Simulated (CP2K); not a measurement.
# BH2Br (SMILES [H]B([H])Br): AM1

What is the vertical singlet–triplet gap of BH2Br at AM1? 

The calculation is run with CP2K 2026.2.

2 further runs of the same task are left out: 1 that didn't finish, 1 set aside as unsound or not needed.

## 1. The structure to begin with

BH2Br has 4 atoms, charge 0, and is taken as a singlet. SMILES: `[H]B([H])Br`. The coordinates come from a GFN2-xTB relaxation.

Bond lengths: B1–Br4 1.842 Å, B1–H2 1.170 Å, B1–H3 1.170 Å. Angles: H2–B1–Br4 119.1°, H3–B1–Br4 119.1°, H2–B1–H3 121.9°.

## 2. The energy at AM1

File qs.inp:

```
&GLOBAL
 PROJECT_NAME qs
 RUN_TYPE ENERGY
 PRINT_LEVEL MEDIUM
&END GLOBAL

&FORCE_EVAL
 METHOD Quickstep
 &DFT
  &QS
   METHOD AM1
   EPS_DEFAULT 1.0E-10
   &SE
    &COULOMB
     CUTOFF [angstrom] 50
     RC_RANGE [angstrom] 0
    &END COULOMB
    &EXCHANGE
     CUTOFF [angstrom] 50
     RC_RANGE [angstrom] 0
    &END EXCHANGE
   &END SE
  &END QS
  &POISSON
   PERIODIC NONE
   POISSON_SOLVER ANALYTIC
  &END POISSON
  ! SCF settings
  &SCF
   SCF_GUESS ATOMIC
   EPS_SCF 1.0E-06
   MAX_SCF 40
   &OT
    MINIMIZER DIIS
    PRECONDITIONER FULL_SINGLE_INVERSE
   &END OT
   &OUTER_SCF
    EPS_SCF 1.0E-06
    MAX_SCF 10
   &END OUTER_SCF
  &END SCF
  &PRINT
   &MOMENTS
    PERIODIC F
    REFERENCE COM
    MAX_MOMENT 1
   &END MOMENTS
   &MO_CUBES
    NLUMO 5
    NHOMO -1
    WRITE_CUBE F
   &END MO_CUBES
   &HIRSHFELD OFF
   &END HIRSHFELD
  &END PRINT
 &END DFT
 &SUBSYS
  ! vacuum box
  &CELL
   ABC 14.1 14.6 12
   PERIODIC NONE
  &END CELL
  &COORD
   B      0.091040     0.150920    -0.000430
   H      1.259830     0.109070     0.015270
   H     -0.490130     1.165750    -0.019120
   Br    -0.860740    -1.425740     0.004280
  &END COORD
  &TOPOLOGY
   &CENTER_COORDINATES
   &END CENTER_COORDINATES
  &END TOPOLOGY
 &END SUBSYS
&END FORCE_EVAL
```

The run is started by

```bash
$ OMP_NUM_THREADS=1 cp2k.psmp -i qs.inp -o qs.out
```

Log:

```text
CP2K| version string:                                       CP2K version 2026.2
[...]
 GLOBAL| Method name                                                        CP2K
[...]
 GLOBAL| Run type                                                         ENERGY
[...]
                             - Atoms:                                          4
[...]
                             - Spherical basis functions:                     10
[...]
 Number of electrons:                                                         12
[...]
     1 OT DIIS     0.80E-01    0.0     0.47048149       -14.8025272698 -1.48E+01
[...]
     7 OT DIIS     0.80E-01    0.0     0.00000070       -16.5522128334 -1.91E-11
  *** SCF run converged in     7 steps ***
  Core-core repulsion energy [eV]:                            276.54528092518484
  Core Hamiltonian energy [eV]:                              -720.86098788329969
  Two-electron integral energy [eV]:                          -12.18582025552373
  Electronic energy [eV]:                                    -726.95389801106160
  Total energy [eV]:                                         -450.40861708587676
  Atomic reference energy [eV]:                               450.38710529469222
  Heat of formation [kcal/mol]:                                -0.49607372886431
[...]
 SE_DIPOLE| Moment [Debye]         -0.57993912      -0.96123718       0.00282466
 SE_DIPOLE| Derivative [a.u.]       0.00000000       0.00000000       0.00000000
 *** WARNING in qs_scf_post_se.F:140 :: Printing of MO cube files not ***
 *** implemented for Semi-Empirical method.                           ***
 ENERGY| Total FORCE_EVAL ( QS ) energy [hartree]            -16.552212833429842
[...]
```

Run time: 0.87 s. Hardware: 1 thread of Arm Neoverse N1, shared host; peak memory 0.14 GiB.

## 3. The triplet

File gas.inp:

```
&FORCE_EVAL
   METHOD QUICKSTEP
   &DFT
      MULTIPLICITY 3
      LSD T
      # Quickstep
      &QS
         METHOD AM1
         EPS_DEFAULT 1.0E-10
         &SE
            &COULOMB
               CUTOFF [angstrom] 50
               RC_RANGE [angstrom] 0
            &END COULOMB
            &EXCHANGE
               CUTOFF [angstrom] 50
               RC_RANGE [angstrom] 0
            &END EXCHANGE
         &END SE
      &END QS
      &POISSON
         PERIODIC NONE
         POISSON_SOLVER ANALYTIC
      &END POISSON
      # self-consistent field
      &SCF
         SCF_GUESS ATOMIC
         EPS_SCF 1.0E-06
         MAX_SCF 100
         ADDED_MOS 8
         &DIAGONALIZATION
            ALGORITHM STANDARD
         &END DIAGONALIZATION
         &MIXING
            METHOD DIRECT_P_MIXING
            ALPHA 0.4
         &END MIXING
      &END SCF
      # extra output
      &PRINT
         &MOMENTS
            PERIODIC F
            REFERENCE COM
            MAX_MOMENT 1
         &END MOMENTS
         &MO ON
            ENERGIES T
            OCCUPATION_NUMBERS T
            NDIGITS 6
            &EACH
               QS_SCF 0
            &END EACH
            ADD_LAST NUMERIC
         &END MO
         &HIRSHFELD OFF
         &END HIRSHFELD
      &END PRINT
   &END DFT
   &SUBSYS
      # vacuum box
      &CELL
         ABC 14.1 14.6 12
         PERIODIC NONE
      &END CELL
      &COORD
         B      0.091040     0.150920    -0.000430
         H      1.259830     0.109070     0.015270
         H     -0.490130     1.165750    -0.019120
         Br    -0.860740    -1.425740     0.004280
      &END COORD
      &TOPOLOGY
         &CENTER_COORDINATES
         &END CENTER_COORDINATES
      &END TOPOLOGY
   &END SUBSYS
&END FORCE_EVAL

&GLOBAL
   PROJECT gas
   RUN_TYPE ENERGY
   PRINT_LEVEL MEDIUM
&END GLOBAL
```

The run is started by

```bash
$ OMP_NUM_THREADS=1 cp2k.psmp gas.inp > gas.out
```

Log:

```text
CP2K| version string:                                       CP2K version 2026.2
[...]
 GLOBAL| Method name                                                        CP2K
[...]
 GLOBAL| Run type                                                         ENERGY
[...]
 *** WARNING in qs_environment.F:2191 :: More ADDED_MOs requested for beta ***
 *** spin than available.                                                  ***
 *** WARNING in qs_environment.F:2210 :: More added MOs requested than     ***
 *** available. The full set of unoccupied MOs will be used. Use           ***
 *** 'ADDED_MOS -1' to always use all available MOs and to get rid of this ***
[...]
                             - Atoms:                                          4
[...]
                             - Spherical basis functions:                     10
[...]
 Number of electrons:                                                          7
[...]
     1 P_Mix/Diag. 0.40E+00    0.0     0.57991181       -14.5306741554 -1.45E+01
[...]
    24 DIIS/Diag.  0.14E-06    0.0     0.00000051       -16.4240972121 -4.60E-11
  *** SCF run converged in    24 steps ***
  Core-core repulsion energy [eV]:                            276.54528092518484
  Core Hamiltonian energy [eV]:                              -700.77066521665301
  Two-electron integral energy [eV]:                          -45.39405889019681
  Electronic energy [eV]:                                    -723.46769466175147
  Total energy [eV]:                                         -446.92241373656657
  Atomic reference energy [eV]:                               450.38710529469222
  Heat of formation [kcal/mol]:                                79.89769172921244
[...]
 SE_DIPOLE| Moment [Debye]          0.63959840       1.05963281      -0.00302869
 SE_DIPOLE| Derivative [a.u.]       0.00000000       0.00000000       0.00000000
 ENERGY| Total FORCE_EVAL ( QS ) energy [hartree]            -16.424097212126362
[...]
```

Run time: 0.47 s. Hardware: 1 thread of Arm Neoverse N1, shared host; peak memory 0.13 GiB.

## 4. Summary of results

Level: AM1.

| quantity | value |
| --- | --- |
| singlet: total energy | -16.55221 Eh |
| singlet: dipole moment | 1.12 D |
| singlet: heat of formation | -0.5 kcal/mol |
| triplet: total energy | -16.42410 Eh |
| triplet: dipole moment | 1.24 D |
| triplet: HOMO energy (highest over α and β) | -7.12 eV |
| triplet: LUMO energy (lowest over α and β) | -2.62 eV |
| triplet: heat of formation | 79.9 kcal/mol |
| vertical energy of the triplet above the singlet | 3.486 eV |

What this shows: At this shape the triplet lies 3.49 eV (336 kJ/mol) above the singlet.
